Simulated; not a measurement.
# IrRu4: a trial structure relaxed

Aim: relax a trial structure of IrRu4 and see where it ends.

Computed with an electronic-structure code (DFT PBE, scalar-relativistic, plane waves, PAW, unless a step's input says otherwise).

## (1) Starting point

Symmetry: P6_3/mmc, No. 194, hexagonal system. Conventional cell: a = 2.727 Å, b = 2.727 Å, c = 21.592 Å, α = 90.00°, β = 90.00°, γ = 120.00°. Around Ru (site symmetry 3m) lie 9 Ru at 2.65 to 2.73 Å and 3 Ir at 2.70 Å. Ru (site symmetry 3m) has 12 Ru at 2.65 to 2.73 Å in its first shell of neighbours. Ir (site symmetry -6m2) is surrounded by 6 Ru at 2.70 Å and 6 Ir at 2.73 Å.

Structure file:

```xyz
10
Lattice="2.7270 0.0000 0.0000 -1.3635 2.3616 0.0000 0.0000 0.0000 21.5919" Properties=species:S:1:pos:R:3 pbc="T T T"
Ru    0.0000    1.5744   13.9972
Ru    0.0000    1.5744   18.3907
Ru    0.0000    1.5744    1.0749
Ru    0.0000    1.5744    9.7211
Ru    1.3635    0.7872   20.5170
Ru    1.3635    0.7872    3.2012
Ru    1.3635    0.7872    7.5948
Ru    1.3635    0.7872   11.8709
Ir    0.0000    1.5744    5.3980
Ir    1.3635    0.7872   16.1939
```

The start is the relaxed end of an invented cell (made as: elements ordered on the sites of the Os type, Ru/Ir on Os (P6_3/mmc, No. 194)), taken up again for a closer look.

## (2) Probe: one point on a coarse mesh

Contents of input.yaml:

```yaml
crystal:
  lattice:
    - [2.726972, 0.0, 0.0]
    - [-1.363486, 2.361627, 0.0]
    - [0.0, 0.0, 21.5919263]
  atoms:
    - { symbol: Ru, position: [0.3333333, 0.6666667, 0.648259] }
    - { symbol: Ru, position: [0.3333333, 0.6666667, 0.851741] }
    - { symbol: Ru, position: [0.3333333, 0.6666667, 0.049783] }
    - { symbol: Ru, position: [0.3333333, 0.6666667, 0.450217] }
    - { symbol: Ru, position: [0.6666667, 0.3333333, 0.950217] }
    - { symbol: Ru, position: [0.6666667, 0.3333333, 0.148259] }
    - { symbol: Ru, position: [0.6666667, 0.3333333, 0.351741] }
    - { symbol: Ru, position: [0.6666667, 0.3333333, 0.549783] }
    - { symbol: Ir, position: [0.3333333, 0.6666667, 0.25] }
    - { symbol: Ir, position: [0.6666667, 0.3333333, 0.75] }
basis:
  ecutwfc: 420
kpoints:
  mp_grid: { grid: [6, 6, 1] }
hamiltonian:
  xc: pbe
scf:
  occupations: { method: gaussian, width: 0.1 }
  lower_state_search: "off"
output:
  forces: true
  stress: true
  eigenvalues: true
```

Started as:

```
$ dft run input.yaml --threads 4 --pin off --max-ram 8192MiB --backend cpu --events-out ev --progress --plain --runs-dir out
```

What it wrote:

```text
[... 32 lines left out ...]
SCF 1 converged in 7 iterations: F = -70899.982879 eV  dr2 = 4.86e-8
SCF converged after 7 iterations
Free energy (F): -70899.982879 eV
Harris-Foulkes:  -70899.982879 eV  (|F-HF|=4.29e-8)
Internal energy: -70899.893220 eV  (E = F + TS)
E sigma→0 (E₀):  -70899.938050 eV
Entropy (-TS):   -0.089659 eV (-8.966 meV/atom)
Fermi energy:    23.707248 eV
--- Per-component energies (eV) ---
  E_band       = -656.927569
  E_kinetic    = 5354.576764
  E_local      = -12360.061270  (includes V_loc(G=0)·N_el)
  E_nonlocal   = 2888.689813
  E_hartree    = 4104.280925
  E_xc         = -2059.608443
  E_vxc        = -2513.086742  (∫ρ·V_xc dr)
  E_paw        = -46131.784974  (= ΣΔE_a)
  E_vpaw       = -2235.604392  (= ΣTr[D̂ρ^β])
  E_aug_tail   = -0.001367  (compensation charges beyond the density's cutoff)
  E_ewald      = -22695.984667
  E_smearing   = -0.089659  (= −TS)
  E_closure    = 0.000000  (closes the sum)
  Σ components = -70899.982879   (vs F -70899.982879, Δ=0.00e0)
--- Forces (eV/Å), atoms counted from 1 ---
  atom   1  Ru     0.00000000     0.00000000     0.05683612
  atom   2  Ru     0.00000000     0.00000000    -0.05683612
  atom   3  Ru    -0.00000000     0.00000000     0.15306779
  atom   4  Ru     0.00000000     0.00000000    -0.15306779
  atom   5  Ru    -0.00000000    -0.00000000    -0.15306779
  atom   6  Ru     0.00000000    -0.00000000     0.05683612
  atom   7  Ru    -0.00000000    -0.00000000    -0.05683612
  atom   8  Ru     0.00000000    -0.00000000     0.15306779
  atom   9  Ir     0.00000000     0.00000000    -0.00000000
  atom  10  Ir     0.00000000    -0.00000000     0.00000000
  max |Σ_I F_I| component: 4.63e-17 eV/Å
--- Stress (GPa, compression-positive) ---
        4.392176       0.000000      -0.000000
        0.000000       4.392176       0.000000
       -0.000000       0.000000      -5.636793
  P = ⅓ Tr σ = 1.0492 GPa (10.492 kbar)
--- Band table (eV; the first three rows and the last of 7) ---
  k-point 0: bands = ["-69.0248", "-69.0248", "-49.6139", "-49.6138", "-49.5738", "-49.5735", "-49.5056", "-49.5054", "-49.4498", "-49.4497", "-26.0131", "-26.0131", "-25.5656", "-25.5656", "-25.5656", "-25.5656", "-20.0194", "-20.0126", "-19.7709", "-19.7547", "-19.4074", "-19.3919", "-19.1896", "-19.1896", "-19.1894", "-19.1894", "-19.1540", "-19.1540", "-19.1536", "-19.1536", "-19.1147", "-19.1086", "-19.0958", "-19.0958", "-19.0955", "-19.0955", "-19.0497", "-19.0497", "-19.0495", "-19.0495", "14.3376", "14.3945", "15.9983", "16.2591", "16.8904", "16.9851", "17.2645", "17.4998", "17.5154", "17.6389", "20.0740", "20.1903", "20.1903", "20.2068", "20.2068", "20.3278", "20.5960", "20.6221", "20.6221", "20.7015", "20.7015", "20.8323", "20.8323", "20.8458", "20.8458", "20.8997", "20.8997", "20.9434", "21.0621", "21.1209", "21.2021", "21.2021", "21.2706", "21.3642", "21.3642", "21.5144", "21.5144", "21.9470", "21.9470", "22.4262", "22.4262", "22.5600", "22.5600", "22.9656", "23.3598", "23.4117", "23.4117", "23.4848", "23.4848", "24.1401", "24.1401", "24.3023", "24.3023", "24.4770", "24.4770", "24.4967", "24.5834", "24.5834"]
  k-point 1: bands = ["-69.0145", "-69.0145", "-49.5806", "-49.5805", "-49.5460", "-49.5458", "-49.4855", "-49.4853", "-49.4355", "-49.4354", "-25.9922", "-25.9922", "-25.7129", "-25.7129", "-25.6010", "-25.6010", "-19.9505", "-19.9468", "-19.7553", "-19.7459", "-19.4854", "-19.4745", "-19.3603", "-19.3591", "-19.2897", "-19.2869", "-19.2663", "-19.2642", "-19.2446", "-19.2444", "-19.2009", "-19.2004", "-19.1861", "-19.1833", "-19.1316", "-19.1312", "-19.1049", "-19.1042", "-19.0771", "-19.0769", "15.3270", "15.3687", "16.8464", "17.1164", "17.6200", "17.6619", "17.8929", "18.1913", "18.2230", "18.4272", "19.3686", "19.4281", "19.5918", "19.7064", "19.7482", "19.8677", "20.1063", "20.1853", "20.2425", "20.3952", "20.5999", "20.6097", "20.6827", "20.8453", "20.9056", "20.9198", "21.0188", "21.0952", "21.1189", "21.2535", "21.3016", "21.3979", "21.4501", "21.5118", "21.5692", "21.7982", "21.8083", "21.8574", "21.8998", "21.9868", "22.1788", "22.2236", "22.4038", "22.4399", "22.7121", "22.7257", "23.3279", "23.3602", "23.7578", "23.8062", "24.1543", "24.2936", "24.6561", "24.8121", "24.8618", "25.2068", "25.2287", "26.9866"]
  k-point 2: bands = ["-68.9940", "-68.9940", "-49.5082", "-49.5081", "-49.4878", "-49.4878", "-49.4471", "-49.4471", "-49.4121", "-49.4121", "-26.0003", "-26.0003", "-25.9503", "-25.9503", "-25.6712", "-25.6712", "-19.8604", "-19.8602", "-19.8395", "-19.8390", "-19.7263", "-19.7241", "-19.6788", "-19.6752", "-19.5607", "-19.5547", "-19.4348", "-19.4308", "-19.3480", "-19.3477", "-19.2917", "-19.2909", "-19.2721", "-19.2717", "-19.2046", "-19.2038", "-19.1892", "-19.1883", "-19.1368", "-19.1365", "16.6763", "16.6942", "17.4698", "17.5015", "17.6840", "17.8033", "17.9103", "18.0495", "18.1047", "18.1872", "18.6435", "18.8263", "18.9159", "19.1136", "19.2063", "19.4261", "19.6069", "19.6447", "19.7725", "20.2507", "20.6406", "20.8077", "20.8180", "21.0333", "21.0465", "21.2628", "21.5116", "21.5381", "21.6146", "21.7170", "21.7347", "22.2707", "22.3403", "22.3760", "22.6228", "22.6533", "22.7132", "23.4078", "23.5531", "23.6202", "23.6645", "23.7649", "23.7732", "23.9962", "24.0044", "24.0311", "24.0384", "24.0843", "24.4988", "24.5217", "24.5598", "24.6796", "24.8974", "25.0263", "25.1848", "26.5668", "26.7627", "29.3823"]
  k-point 6: bands = ["-68.9786", "-68.9786", "-49.4365", "-49.4365", "-49.4365", "-49.4365", "-49.4186", "-49.4186", "-49.4186", "-49.4186", "-25.9734", "-25.9734", "-25.9673", "-25.9673", "-25.9187", "-25.9187", "-19.8109", "-19.8109", "-19.8104", "-19.8104", "-19.7432", "-19.7425", "-19.6698", "-19.6698", "-19.6670", "-19.6670", "-19.6628", "-19.6611", "-19.5419", "-19.5403", "-19.4487", "-19.4480", "-19.4122", "-19.4122", "-19.4094", "-19.4094", "-19.2463", "-19.2463", "-19.2461", "-19.2461", "17.7726", "17.9439", "18.2619", "18.4564", "18.4564", "18.5259", "18.5259", "18.7418", "18.7418", "18.8481", "18.8602", "19.0482", "19.0482", "19.0938", "19.0938", "19.2546", "19.4778", "19.5799", "19.7508", "19.7877", "20.3673", "20.3673", "20.4058", "20.4058", "20.5898", "20.5898", "20.7657", "20.7657", "20.7864", "20.7864", "21.8509", "21.9714", "22.1714", "22.3466", "22.4007", "22.4851", "22.6869", "23.7646", "24.0430", "24.2204", "24.2204", "24.3877", "24.3877", "24.5347", "24.5347", "24.5949", "24.5949", "24.6160", "24.6160", "24.8006", "29.2395", "29.2395", "30.2571", "30.5313", "30.5313", "30.7812", "30.7812", "31.1868"]
```

Run time: 0.94 s. Hardware: 4 threads of Intel Xeon Platinum 8488C (Sapphire Rapids), shared host; peak memory 0.67 GiB.

The probe gives pressure 1.0 GPa, largest force 0.15 eV/Å, gap on this mesh none (metal). The relaxation goes to the converged mesh at once.

## (3) Spin check on a coarse mesh

Contents of input.yaml:

```yaml
crystal:
  lattice:
    - [2.726972, 0.0, 0.0]
    - [-1.363486, 2.361627, 0.0]
    - [0.0, 0.0, 21.5919263]
  atoms:
    - { symbol: Ru, position: [0.3333333, 0.6666667, 0.648259], spin: 1.0 }
    - { symbol: Ru, position: [0.3333333, 0.6666667, 0.851741], spin: 1.0 }
    - { symbol: Ru, position: [0.3333333, 0.6666667, 0.049783], spin: 1.0 }
    - { symbol: Ru, position: [0.3333333, 0.6666667, 0.450217], spin: 1.0 }
    - { symbol: Ru, position: [0.6666667, 0.3333333, 0.950217], spin: 1.0 }
    - { symbol: Ru, position: [0.6666667, 0.3333333, 0.148259], spin: 1.0 }
    - { symbol: Ru, position: [0.6666667, 0.3333333, 0.351741], spin: 1.0 }
    - { symbol: Ru, position: [0.6666667, 0.3333333, 0.549783], spin: 1.0 }
    - { symbol: Ir, position: [0.3333333, 0.6666667, 0.25], spin: 1.0 }
    - { symbol: Ir, position: [0.6666667, 0.3333333, 0.75], spin: 1.0 }
basis:
  ecutwfc: 420
kpoints:
  mp_grid: { grid: [6, 6, 1] }
hamiltonian:
  xc: pbe
scf:
  occupations: { method: gaussian, width: 0.1 }
  lower_state_search: "off"
output:
  forces: true
  stress: true
  eigenvalues: true
  populations: true
magnetization:
  spin_polarized: true
```

Started as:

```
$ dft run input.yaml --threads 4 --pin off --max-ram 8192MiB --backend cpu --events-out ev --progress --plain --runs-dir out
```

What it wrote:

```text
[... 53 lines left out ...]
SCF 1 converged in 20 iterations: F = -70899.982879 eV  dr2 = 2.30e-10
SCF converged after 20 iterations
Magnetization: 0.0000 μB (81.0000 up, 81.0000 down)
Absolute magnetization: 0.0000 μB (∫|ρ↑−ρ↓|, with the PAW one-centre terms)
Spin contamination: 0.0000 ħ² per cell (⟨S²⟩ above its minimum at these occupations)
Per-site moments (μB) at R_I (Å): [(3.039641027827178e-7, 1.0913635673608924), (3.039641027748159e-7, 1.0913635673608915), (-6.385755276990463e-7, 1.0913635673608921), (-6.385755276339899e-7, 1.0913635673608921), (-6.385755278903496e-7, 1.0913635673608915), (3.039641026021839e-7, 1.0913635673608921), (3.039641025129603e-7, 1.0913635673608921), (-6.385755278991789e-7, 1.0913635673608924), (1.567471260186332e-6, 1.1148687471850807), (1.5674712598950987e-6, 1.1148687471850807)]
Free energy (F): -70899.982879 eV
Harris-Foulkes:  -70899.982879 eV  (|F-HF|=2.18e-10)
Internal energy: -70899.893219 eV  (E = F + TS)
E sigma→0 (E₀):  -70899.938049 eV
Entropy (-TS):   -0.089660 eV (-8.966 meV/atom)
Fermi energy:    23.707251 eV
--- Per-component energies (eV) ---
  E_band       = -656.927022
  E_kinetic    = 5354.576341
  E_local      = -12360.059243  (includes V_loc(G=0)·N_el)
  E_nonlocal   = 2888.689290
  E_hartree    = 4104.279520
  E_xc         = -2059.608423
  E_vxc        = -2513.086725  (∫ρ·V_xc dr)
  E_paw        = -46131.784671  (= ΣΔE_a)
  E_vpaw       = -2235.604350  (= ΣTr[D̂ρ^β])
  E_aug_tail   = -0.001367  (compensation charges beyond the density's cutoff)
  E_ewald      = -22695.984667
  E_smearing   = -0.089660  (= −TS)
  E_closure    = 0.000000  (closes the sum)
  Σ components = -70899.982879   (vs F -70899.982879, Δ=0.00e0)
--- Forces (eV/Å), atoms counted from 1 ---
  atom   1  Ru     0.00000000     0.00000000     0.05682168
  atom   2  Ru     0.00000000     0.00000000    -0.05682168
  atom   3  Ru     0.00000000     0.00000000     0.15305853
  atom   4  Ru     0.00000000     0.00000000    -0.15305853
  atom   5  Ru     0.00000000    -0.00000000    -0.15305853
  atom   6  Ru    -0.00000000    -0.00000000     0.05682168
  atom   7  Ru    -0.00000000    -0.00000000    -0.05682168
  atom   8  Ru     0.00000000    -0.00000000     0.15305853
  atom   9  Ir     0.00000000     0.00000000     0.00000000
  atom  10  Ir     0.00000000    -0.00000000    -0.00000000
  max |Σ_I F_I| component: 8.79e-17 eV/Å
--- Stress (GPa, compression-positive) ---
        4.392197       0.000000      -0.000000
        0.000000       4.392197       0.000000
       -0.000000       0.000000      -5.636890
  P = ⅓ Tr σ = 1.0492 GPa (10.492 kbar)
--- Band table (eV; the first three rows and the last of 14) ---
  k-point 0 ↑: bands = ["-69.0248", "-69.0248", "-49.6139", "-49.6138", "-49.5738", "-49.5735", "-49.5056", "-49.5054", "-49.4498", "-49.4497", "-26.0131", "-26.0131", "-25.5656", "-25.5656", "-25.5656", "-25.5656", "-20.0194", "-20.0126", "-19.7709", "-19.7547", "-19.4074", "-19.3919", "-19.1896", "-19.1896", "-19.1894", "-19.1894", "-19.1540", "-19.1540", "-19.1536", "-19.1536", "-19.1147", "-19.1086", "-19.0958", "-19.0958", "-19.0955", "-19.0955", "-19.0497", "-19.0497", "-19.0495", "-19.0495", "14.3376", "14.3945", "15.9982", "16.2591", "16.8905", "16.9851", "17.2645", "17.4998", "17.5154", "17.6389", "20.0740", "20.1903", "20.1903", "20.2068", "20.2068", "20.3278", "20.5960", "20.6221", "20.6221", "20.7015", "20.7015", "20.8323", "20.8323", "20.8458", "20.8458", "20.8997", "20.8997", "20.9434", "21.0621", "21.1209", "21.2021", "21.2021", "21.2706", "21.3642", "21.3642", "21.5144", "21.5144", "21.9470", "21.9470", "22.4262", "22.4262", "22.5600", "22.5600", "22.9656", "23.3598", "23.4117", "23.4117", "23.4848", "23.4848", "24.1401", "24.1401", "24.3023", "24.3023", "24.4770", "24.4770", "24.4966", "24.5834", "24.5834", "24.6209", "24.6209", "33.0625", "34.5245", "35.3051", "37.3648"]
  k-point 1 ↑: bands = ["-69.0145", "-69.0145", "-49.5806", "-49.5805", "-49.5460", "-49.5458", "-49.4855", "-49.4853", "-49.4355", "-49.4354", "-25.9922", "-25.9922", "-25.7129", "-25.7129", "-25.6010", "-25.6010", "-19.9505", "-19.9468", "-19.7553", "-19.7459", "-19.4854", "-19.4745", "-19.3603", "-19.3591", "-19.2897", "-19.2869", "-19.2663", "-19.2642", "-19.2446", "-19.2444", "-19.2009", "-19.2004", "-19.1861", "-19.1833", "-19.1316", "-19.1311", "-19.1049", "-19.1042", "-19.0771", "-19.0769", "15.3270", "15.3687", "16.8463", "17.1164", "17.6200", "17.6619", "17.8929", "18.1913", "18.2230", "18.4272", "19.3686", "19.4281", "19.5918", "19.7064", "19.7482", "19.8677", "20.1063", "20.1853", "20.2425", "20.3952", "20.5999", "20.6097", "20.6827", "20.8453", "20.9056", "20.9198", "21.0188", "21.0952", "21.1189", "21.2535", "21.3016", "21.3979", "21.4501", "21.5118", "21.5692", "21.7982", "21.8083", "21.8574", "21.8997", "21.9868", "22.1788", "22.2236", "22.4038", "22.4399", "22.7121", "22.7257", "23.3280", "23.3602", "23.7578", "23.8062", "24.1543", "24.2936", "24.6561", "24.8121", "24.8618", "25.2068", "25.2287", "26.9866", "27.0859", "28.4766", "32.9141", "34.5949", "35.2987", "37.8298"]
  k-point 2 ↑: bands = ["-68.9940", "-68.9940", "-49.5082", "-49.5081", "-49.4878", "-49.4878", "-49.4471", "-49.4471", "-49.4121", "-49.4121", "-26.0003", "-26.0003", "-25.9503", "-25.9503", "-25.6712", "-25.6712", "-19.8604", "-19.8602", "-19.8395", "-19.8390", "-19.7263", "-19.7241", "-19.6788", "-19.6751", "-19.5607", "-19.5547", "-19.4347", "-19.4308", "-19.3480", "-19.3477", "-19.2917", "-19.2909", "-19.2721", "-19.2717", "-19.2046", "-19.2038", "-19.1892", "-19.1882", "-19.1368", "-19.1365", "16.6763", "16.6942", "17.4698", "17.5016", "17.6840", "17.8033", "17.9103", "18.0495", "18.1047", "18.1872", "18.6435", "18.8263", "18.9159", "19.1136", "19.2063", "19.4261", "19.6069", "19.6447", "19.7725", "20.2507", "20.6406", "20.8077", "20.8180", "21.0333", "21.0465", "21.2628", "21.5116", "21.5381", "21.6146", "21.7170", "21.7347", "22.2707", "22.3403", "22.3760", "22.6228", "22.6533", "22.7132", "23.4078", "23.5531", "23.6202", "23.6645", "23.7649", "23.7732", "23.9962", "24.0044", "24.0311", "24.0384", "24.0843", "24.4988", "24.5217", "24.5598", "24.6796", "24.8974", "25.0263", "25.1848", "26.5668", "26.7627", "29.3823", "29.5679", "32.5883", "32.6410", "34.0237", "34.2534", "35.0280"]
  k-point 6 ↓: bands = ["-68.9785", "-68.9785", "-49.4365", "-49.4365", "-49.4365", "-49.4365", "-49.4186", "-49.4186", "-49.4186", "-49.4186", "-25.9734", "-25.9734", "-25.9673", "-25.9673", "-25.9187", "-25.9187", "-19.8109", "-19.8109", "-19.8104", "-19.8104", "-19.7432", "-19.7425", "-19.6698", "-19.6698", "-19.6670", "-19.6670", "-19.6628", "-19.6611", "-19.5419", "-19.5403", "-19.4487", "-19.4480", "-19.4122", "-19.4122", "-19.4094", "-19.4094", "-19.2463", "-19.2463", "-19.2461", "-19.2461", "17.7726", "17.9439", "18.2618", "18.4564", "18.4564", "18.5259", "18.5259", "18.7418", "18.7418", "18.8481", "18.8602", "19.0482", "19.0482", "19.0938", "19.0938", "19.2546", "19.4778", "19.5799", "19.7508", "19.7877", "20.3673", "20.3673", "20.4058", "20.4058", "20.5898", "20.5898", "20.7657", "20.7657", "20.7864", "20.7864", "21.8509", "21.9714", "22.1714", "22.3466", "22.4007", "22.4851", "22.6869", "23.7646", "24.0430", "24.2204", "24.2204", "24.3877", "24.3877", "24.5347", "24.5347", "24.5949", "24.5949", "24.6160", "24.6160", "24.8006", "29.2396", "29.2396", "30.2571", "30.5313", "30.5313", "30.7811", "30.7811", "31.1868", "31.3289", "31.3703", "31.3703", "31.4125", "31.4125", "33.0157"]
--- Löwdin populations: 10 sites ---
  site symbol       q [e]    m [muB]
     0     Ru     15.9520     0.0000
     1     Ru     15.9520     0.0000
     2     Ru     15.9071    -0.0000
     3     Ru     15.9071    -0.0000
     4     Ru     15.9071    -0.0000
     5     Ru     15.9520     0.0000
     6     Ru     15.9520     0.0000
     7     Ru     15.9071    -0.0000
     8     Ir     16.7265     0.0000
     9     Ir     16.7265     0.0000
  spilling = 0.006854 (of n_electrons = 162.000000)
```

It took 4.6 s on 4 threads of Intel Xeon Platinum 8488C (Sapphire Rapids), shared host; peak memory 0.74 GiB.

Per atom:

```csv
atom,Löwdin electrons
Ru1,15.95
Ru2,15.95
Ru3,15.91
Ru4,15.91
Ru5,15.91
Ru6,15.95
Ru7,15.95
Ru8,15.91
Ir9,16.73
Ir10,16.73
```

The Löwdin counts miss 1.11 of the 162 electrons, which the atomic orbitals do not span, so they are no charges.

The same cell is solved with trial moments on Ir and Ru. The largest site moment that stays is 0.00 μB and the cell's total 0.00 μB. The workflow keeps spin only above 0.25 μB on a site, so the next run goes without spin.

(Part 1 of 2 ends here.)
